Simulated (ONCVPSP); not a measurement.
# Pseudopotential generation for Ge: ONCV, PBE

Task: generate the file, and judge it by its errors in other configurations, its logarithmic derivatives, its ghosts and its cutoff.

Program: ONCVPSP 4.0.1. Reference atom: PBE, scalar-relativistic, spherical and spin-unpolarised. All values are calculated.

## Step 1: The design

The settings as typed:

```json
{"element": "germanium (Ge, Z = 32)", "type": "optimised norm-conserving Vanderbilt (ONCV)", "frozen core": "[Ar]", "valence charge": "14", "reference configuration": "3d10 4s2 4p2", "partial waves": "4s: rc 1.45 bohr, ncon 4, nbas 7, qcut 5.3 1/bohr, 1 projector; 4p: rc 2.50 bohr, ncon 5, nbas 8, qcut 2.7 1/bohr, 1 projector; 3d: rc 1.25 bohr, ncon 3, nbas 8, qcut 14 1/bohr, 2 projectors, debl 1.6 Ha", "local potential": "polynomial inside 0.90 bohr (lpopt 5, dvloc0 3 Ha)", "core correction": "Teter function, fcfact 4.25, rcfact 1.35"}
```

The nodes and maxima of the atom's own shells, from an earlier all-electron run, set the scale for the radii.

All-electron outer shells of the reference configuration (PBE, scalar-relativistic, ld1.x):

```tsv
shell	level (eV)	outermost node (bohr)	outermost maximum (bohr)
3s	-168.49	0.26	0.54
3p	-115.62	0.23	0.54
3d	-29.31	–	0.50
4s	-11.73	0.77	1.75
4p	-3.90	0.82	2.22
```

## Step 2: Generation

Input file Ge.dat:

```
# ATOM AND REFERENCE CONFIGURATION
# atsym  z   nc   nv     iexc    psfile
  Ge 32.00    5    3        4      upf
#
#   n    l    f
    1    0    2.00
    2    0    2.00
    2    1    6.00
    3    0    2.00
    3    1    6.00
    3    2   10.00
    4    0    2.00
    4    1    2.00
#
# PSEUDOPOTENTIAL AND OPTIMIZATION
# lmax
    2
#
#   l,   rc,      ep,       ncon, nbas, qcut
    0    1.45    0.00    4    7    5.30
    1    2.50    0.00    5    8    2.70
    2    1.25    0.00    3    8   14.00
#
# LOCAL POTENTIAL
# lloc, lpopt,  rc(5),   dvloc0
    4    5    0.90    3.00
#
# VANDERBILT-KLEINMAN-BYLANDER PROJECTORs
# l, nproj, debl
    0    1    3.20
    1    1    0.30
    2    2    1.60
#
# MODEL CORE CHARGE
# icmod, fcfact, rcfact
    3    4.25    1.35
#
# LOG DERIVATIVE ANALYSIS
# epsh1, epsh2, depsh
   -3.00    5.00    0.02
#
# OUTPUT GRID
# rlmax, drl
    6.00    0.01
#
# TEST CONFIGURATIONS
# ncnf
    4
# nvcnf
#   n    l    f
    3
    3    2   10.00
    4    0    2.00
    4    1    1.00
#
    3
    3    2   10.00
    4    0    2.00
    4    1    0.00
#
    3
    3    2   10.00
    4    0    1.00
    4    1    0.00
#
    3
    3    2   10.00
    4    0    0.00
    4    1    4.00
#
```

Launch:

```
$ oncvpsp.x < Ge.dat > Ge.out
```

Output in Ge.out (without the consistency checks and plot data):

```text
ONCVPSP  (Optimized Norm-Conservinng Vanderbilt PSeudopotential)
scalar-relativistic version 4.0.1

#   n    l    f        energy (Ha)
    1    0    2.00    -4.0281571E+02
    2    0    2.00    -5.0412488E+01
    2    1    6.00    -4.4051811E+01
    3    0    2.00    -6.1919266E+00
    3    1    6.00    -4.2489733E+00
    3    2   10.00    -1.0771536E+00
    4    0    2.00    -4.3112376E-01
    4    1    2.00    -1.4315416E-01

Reference configufation results
  iterations    25
  all-electron total energy (Ha)   -2.09883316D+03

Begin loop to  construct optimized pseudo wave functions
and semi-local pseudopoentials for all angular momenta

Calculating optimized projector #   1

 for l=   0

    Fraction of norm inside rc  0.198605
    Optimizing pswf for qcut=   5.29 a_B^-1,  ecut=  13.97 Ha
    Residual kinetic energy error=  4.84D-04 Ha

    Energy error per electron        Cutoff
         Ha          eV             Ha
         0.01000     0.27211        5.77
         0.00100     0.02721        8.97
         0.00010     0.00272       50.63
         0.00001     0.00027       64.00

Calculating optimized projector #   1

 for l=   1

    Fraction of norm inside rc  0.443931
    Optimizing pswf for qcut=   2.70 a_B^-1,  ecut=   3.65 Ha
    Residual kinetic energy error=  6.11D-04 Ha

    Energy error per electron        Cutoff
         Ha          eV             Ha
         0.01000     0.27211        1.79
         0.00100     0.02721        2.94
         0.00010     0.00272       22.43
         0.00001     0.00027       29.44

   Wellstate for l =  2  n =  4
     eigenvalue =   0.5228
     asymptotic potential =   1.0228
     half-point radius =  3.6424

Calculating optimized projector #   1

 for l=   2

    Fraction of norm inside rc  0.901426
    Optimizing pswf for qcut=  14.01 a_B^-1,  ecut=  98.18 Ha
    Residual kinetic energy error=  2.29D-07 Ha

    Energy error per electron        Cutoff
         Ha          eV             Ha
         0.01000     0.27211       62.28
         0.00100     0.02721       72.91
         0.00010     0.00272       81.34
         0.00001     0.00027       88.06

Calculating optimized projector #   2

 for l=   2

    Fraction of norm inside rc  0.046684
    Optimizing pswf for qcut=  14.01 a_B^-1,  ecut=  98.18 Ha
    Residual kinetic energy error=  8.49D-08 Ha

    Energy error per electron        Cutoff
         Ha          eV             Ha
         0.01000     0.27211       52.22
         0.00100     0.02721       65.94
         0.00010     0.00272       76.67
         0.00001     0.00027       85.19

Construct Vanderbilt / Kleinmman-Bylander projectors

B matrix Hermiticity error, ll=   2
   1   2    1.8781E-04

  Orthonormal projector coefficients -1.3717E+01 -3.9943E+00

Model core correction analysis
  based on d2Exc/dn_idn_j

d2excae - all-electron derivatives

   -3.327379D-02   -5.844769D-03   -2.590945D-03
   -5.844301D-03   -3.187473D-02   -2.444178D-02
   -2.590760D-03   -2.444037D-02   -2.623767D-02

d2excps - pseudofunction derivatives with no core correction

   -5.097447D-02   -6.300843D-03   -2.781652D-03
   -6.300185D-03   -3.304344D-02   -2.474518D-02
   -2.781477D-03   -2.474423D-02   -2.626119D-02

rms 2nd derivative error    5.919400E-03

rmatch, rhocmatch    0.5274   54.6661

Teter function model core charge with specified parameters

d2excps - pseudofunction derivatives with core correction

   -4.136341D-02   -6.220367D-03   -2.736589D-03
   -6.219695D-03   -3.301529D-02   -2.473360D-02
   -2.736405D-03   -2.473264D-02   -2.625640D-02

rms 2nd derivative error    2.733297E-03

Pseudoatom total energy  -89.727522

Diagnostic tests using Vanderbilt-Kleinman-Bylander pseudopotentials
  1 or more projectors used as specified by nproj input data

   l    rcore       rmatch      e in        delta e   norm test  slope test

   0   1.4579987   1.5022667  -0.4311238  -0.0000002   1.0000033   0.9999922

   1   2.5128895   2.5891863  -0.1431542  -0.0000004   1.0000000   1.0000067

   2   1.2554737   1.2935926  -1.0771536  -0.0000140   1.0001943   1.0002114
   2   1.2554737   1.2935926   0.5228464   0.0000028   1.0003368   1.0003368

 Testing for bound ghosts
   n   l    E NL Schr. Eq   E Basis Diag.   E Cutoff

       0                       -3.460609     58.34  WARNING - GHOST(-)
   1   0       -0.431124       -0.408627     58.34

   2   1       -0.143155       -0.140172     35.04

   3   2       -1.077168       -1.076870    219.14

 Testing for highly-localized positive-energy ghosts
       l    <radius>/rc     E Basis Diag.   E Cutoff

       1        0.929643        1.162892     35.04  WARNING - GHOST(+)

Test configuration 0

   n   l     f        eae           eps        diff
   1   0  2.0000 -402.81570560
   2   0  2.0000  -50.41248757
   2   1  6.0000  -44.05181077
   3   0  2.0000   -6.19192659
   3   1  6.0000   -4.24897334
   3   2 10.0000   -1.07715362   -1.07716766   -1.40D-05
   4   0  2.0000   -0.43112376   -0.43112400   -2.43D-07
   4   1  2.0000   -0.14315416   -0.14315458   -4.17D-07

    Total energies and differences
      AE_ref= -2.09883316D+03  AE_tst= -2.09883316D+03  dif=  0.00D+00
      PS_ref= -8.97275218D+01  PS_tst= -8.97275218D+01  dif=  2.27D-12
      PSP excitation error= -2.27D-12

Test configuration 1

   n   l     f        eae           eps        diff
   1   0  2.0000 -403.15060002
   2   0  2.0000  -50.74465659
   2   1  6.0000  -44.38432619
   3   0  2.0000   -6.52362329
   3   1  6.0000   -4.58069972
   3   2 10.0000   -1.40818962   -1.40665485    1.53D-03
   4   0  2.0000   -0.72980429   -0.72957547    2.29D-04
   4   1  1.0000   -0.41315242   -0.41306737    8.50D-05

    Total energies and differences
      AE_ref= -2.09883316D+03  AE_tst= -2.09855959D+03  dif=  2.74D-01
      PS_ref= -8.97275218D+01  PS_tst= -8.94539740D+01  dif=  2.74D-01
      PSP excitation error=  2.23D-05

Test configuration 2

   n   l     f        eae           eps        diff
   1   0  2.0000 -403.55957955
   2   0  2.0000  -51.14734444
   2   1  6.0000  -44.78776752
   3   0  2.0000   -6.92516083
   3   1  6.0000   -4.98220147
   3   2 10.0000   -1.80786425   -1.80581868    2.05D-03
   4   0  2.0000   -1.07491036   -1.07494668   -3.63D-05

    Total energies and differences
      AE_ref= -2.09883316D+03  AE_tst= -2.09799220D+03  dif=  8.41D-01
      PS_ref= -8.97275218D+01  PS_tst= -8.88863722D+01  dif=  8.41D-01
      PSP excitation error= -1.96D-04

Test configuration 3

   n   l     f        eae           eps        diff
   1   0  2.0000 -404.08879965
   2   0  2.0000  -51.66384468
   2   1  6.0000  -45.30535013
   3   0  2.0000   -7.44173834
   3   1  6.0000   -5.49827965
   3   2 10.0000   -2.31871468   -2.31224549    6.47D-03
   4   0  1.0000   -1.48670540   -1.48456151    2.14D-03

    Total energies and differences
      AE_ref= -2.09883316D+03  AE_tst= -2.09671363D+03  dif=  2.12D+00
      PS_ref= -8.97275218D+01  PS_tst= -8.76084752D+01  dif=  2.12D+00
      PSP excitation error=  4.76D-04

Test configuration 4

   n   l     f        eae           eps        diff
   1   0  2.0000 -402.94436209
   2   0  2.0000  -50.53585228
   2   1  6.0000  -44.17516320
   3   0  2.0000   -6.31937555
   3   1  6.0000   -4.37602391
   3   2 10.0000   -1.20052774   -1.19404606    6.48D-03
   4   1  4.0000   -0.19132028   -0.19082004    5.00D-04

    Total energies and differences
      AE_ref= -2.09883316D+03  AE_tst= -2.09823798D+03  dif=  5.95D-01
      PS_ref= -8.97275218D+01  PS_tst= -8.91336501D+01  dif=  5.94D-01
      PSP excitation error=  1.31D-03
```

It took 2.6 s on 1 thread, shared host.

Partial waves on a coarse radial grid (AE all-electron, PS pseudo):

| r (bohr) | 4p AE | 4p PS | 4s AE | 4s PS |
| --- | --- | --- | --- | --- |
| 0.125 | 0.1429 | 0.0048 | 0.2039 | 0.0121 |
| 0.250 | -0.0458 | 0.0195 | -0.0016 | 0.0290 |
| 0.375 | -0.2123 | 0.0445 | -0.2867 | 0.0576 |
| 0.500 | -0.2432 | 0.0794 | -0.3400 | 0.1042 |
| 0.625 | -0.1784 | 0.1227 | -0.2208 | 0.1702 |
| 0.750 | -0.0688 | 0.1716 | -0.0291 | 0.2505 |
| 0.875 | 0.0529 | 0.2232 | 0.1713 | 0.3380 |
| 1.000 | 0.1696 | 0.2758 | 0.3494 | 0.4286 |
| 1.125 | 0.2737 | 0.3287 | 0.4935 | 0.5201 |
| 1.250 | 0.3623 | 0.3818 | 0.6021 | 0.6068 |
| 1.375 | 0.4353 | 0.4344 | 0.6781 | 0.6782 |
| 1.500 | 0.4937 | 0.4846 | 0.7262 | 0.7262 |
| 1.625 | 0.5390 | 0.5295 | 0.7514 | 0.7514 |
| 1.750 | 0.5727 | 0.5662 | 0.7583 | 0.7583 |
| 1.875 | 0.5963 | 0.5931 | 0.7508 | 0.7508 |
| 2.000 | 0.6112 | 0.6101 | 0.7324 | 0.7324 |
| 2.125 | 0.6187 | 0.6184 | 0.7060 | 0.7060 |
| 2.250 | 0.6199 | 0.6199 | 0.6739 | 0.6739 |
| 2.375 | 0.6160 | 0.6160 | 0.6381 | 0.6381 |
| 2.500 | 0.6079 | 0.6079 | 0.6001 | 0.6001 |
| 2.625 | 0.5963 | 0.5963 | 0.5611 | 0.5611 |
| 2.750 | 0.5821 | 0.5821 | 0.5220 | 0.5220 |
| 2.875 | 0.5657 | 0.5657 | 0.4837 | 0.4837 |
| 3.000 | 0.5479 | 0.5479 | 0.4465 | 0.4465 |
| 3.125 | 0.5288 | 0.5288 | 0.4108 | 0.4108 |
| 3.250 | 0.5090 | 0.5090 | 0.3770 | 0.3770 |

Densities times 4π (e/bohr³); a dash where the program caps the true core:

| r (bohr) | pseudo valence | true core | model core |
| --- | --- | --- | --- |
| 0.125 | 1.667 | – | 210.7 |
| 0.375 | 44.85 | 88.75 | 94.21 |
| 0.625 | 42.98 | 35.38 | 16.14 |
| 0.875 | 12.2 | 8.159 | 0.5796 |
| 1.125 | 3.798 | 1.569 | 0.003021 |
| 1.375 | 1.752 | 0.2897 | 0.0001937 |
| 1.625 | 1.013 | 0.05368 | 0.0001552 |
| 1.875 | 0.6568 | 0.01009 | 1.869e-05 |
| 2.125 | 0.4412 | 0.001931 | 1.082e-07 |
| 2.375 | 0.2985 | 0.0003757 | 0 |
| 2.625 | 0.2023 | 7.404e-05 | 0 |
| 2.875 | 0.1371 | 1.48e-05 | 0 |
| 3.125 | 0.09309 | 2.968e-06 | 0 |

## Step 3: Transferability, from the output's test configurations

The tests as a table, with energies relative to 3d10 4s2 4p2.

| valence configuration | charge | ΔE all-electron (eV) | error AE − PS (meV) |
| --- | --- | --- | --- |
| 3d10 4s2 4p1 | +1 | 7.444 | +0.6 |
| 3d10 4s2 4p0 | +2 | 22.884 | -5.3 |
| 3d10 4s1 4p0 | +3 | 57.675 | +13 |
| 3d10 4s0 4p4 | 0 | 16.196 | +36 |

## Step 4: Logarithmic derivatives

Taken from the files of the generation run. The phase is arctan(r·R′/R) of the radial function R, unwrapped, with energies in Ha. A pole is an energy at which the radial function vanishes at the test radius. The pseudo phase is shifted by a multiple of π to meet the all-electron one at the reference energy. Levels narrower than the energy grid can be missing from the poles. The last column is the largest difference on the grid between −0.5 and +0.5 Ha.

```tsv
channel	radius (bohr)	reference (Ha)	poles AE	poles PS	window around the reference with phases within 0.05 rad (Ha)	largest difference near zero (rad)
s	1.48	-0.43	4.38	3.60	below 3.7	0.005
p	2.54	-0.14	0.64, 4.51	0.57, 1.51	below 0.7	0.008
d	1.27	-1.08	-0.51	-0.51	the whole range	0.000
```

Phases (rad) along the scan:

| E (Ha) | p AE | p PS | s AE | s PS |
| --- | --- | --- | --- | --- |
| -2.98 | 1.365 | 1.365 | 1.104 | 1.137 |
| -2.54 | 1.341 | 1.340 | 1.026 | 1.034 |
| -2.10 | 1.306 | 1.305 | 0.914 | 0.914 |
| -1.66 | 1.251 | 1.250 | 0.744 | 0.740 |
| -1.22 | 1.149 | 1.146 | 0.471 | 0.467 |
| -0.78 | 0.875 | 0.870 | 0.058 | 0.057 |
| -0.34 | -0.316 | -0.319 | -0.419 | -0.419 |
| 0.10 | -1.290 | -1.292 | -0.795 | -0.798 |
| 0.54 | -1.536 | -1.557 | -1.036 | -1.043 |
| 0.98 | -1.675 | -1.891 | -1.188 | -1.199 |
| 1.42 | -1.839 | -4.660 | -1.290 | -1.305 |
| 1.86 | -2.295 | -4.854 | -1.362 | -1.381 |
| 2.30 | -3.885 | -5.106 | -1.417 | -1.441 |
| 2.74 | -4.408 | -6.290 | -1.460 | -1.490 |
| 3.18 | -4.554 | -7.435 | -1.495 | -1.533 |
| 3.62 | -4.626 | -7.654 | -1.526 | -1.573 |
| 4.06 | -4.674 | -7.742 | -1.553 | -1.613 |
| 4.50 | -4.712 | -7.794 | -1.578 | -1.656 |
| 4.94 | -4.747 | -7.832 | -1.601 | -1.708 |

## Step 5: Plane-wave cutoff and ghosts

From the same output: the cutoffs (Ha) at which the residual kinetic energy of the hardest occupied pseudo-wave falls to 1 and 0.1 mHa per electron are 73 Ha and 81 Ha.

The program's own ghost test: GHOST(-) flagged for s at -94.2 eV; GHOST(+) flagged for p at 31.6 eV.

Cutoff (Ha) at which the first wave of each channel reaches a given error (Ha per electron):

| error | s | p | d |
| --- | --- | --- | --- |
| 1.0e-02 | 5.8 | 1.8 | 62.3 |
| 3.2e-03 | 7.1 | 2.3 | 67.9 |
| 1.0e-03 | 9.0 | 2.9 | 72.9 |
| 3.2e-04 | 26.6 | 9.0 | 77.4 |
| 1.0e-04 | 50.6 | 22.4 | 81.3 |
| 3.2e-05 | 57.4 | 26.7 | 85.1 |
| 1.0e-05 | 64.0 | 29.4 | 88.1 |

## Step 6: Summary of results

```
                                                quantity                      value
  cutoffs for 1 and 0.1 mHa per electron, occupied waves            73 Ha and 81 Ha
                                            bound ghosts             s at -94.17 eV
                                          GHOST(+) flags                 p at 32 eV
                            largest test error (AE − PS)  +36 meV, for 3d10 4s0 4p4
largest phase difference near zero energy, channels read                  0.008 rad
 rms error of d²Exc/dn², without and with the model core          5.92 and 2.73 mHa
```

A bound ghost (s) makes it unfit for use: electrons can fall into a state that the atom doesn't have. The worst unpolarised test, 3d10 4s0 4p4, is off by 36 meV on 16.2 eV; by total energies transferability rates as fair. It counts as very hard, with 73 Ha needed at the looser tolerance. At the looser tolerance the 3d wave is the slowest; 4s needs 9 Ha. Near zero energy the phases of the channels with partial waves agree within 0.008 rad. The program also flags highly localised states, GHOST(+) (p). All of this concerns the isolated atom, not yet a solid.
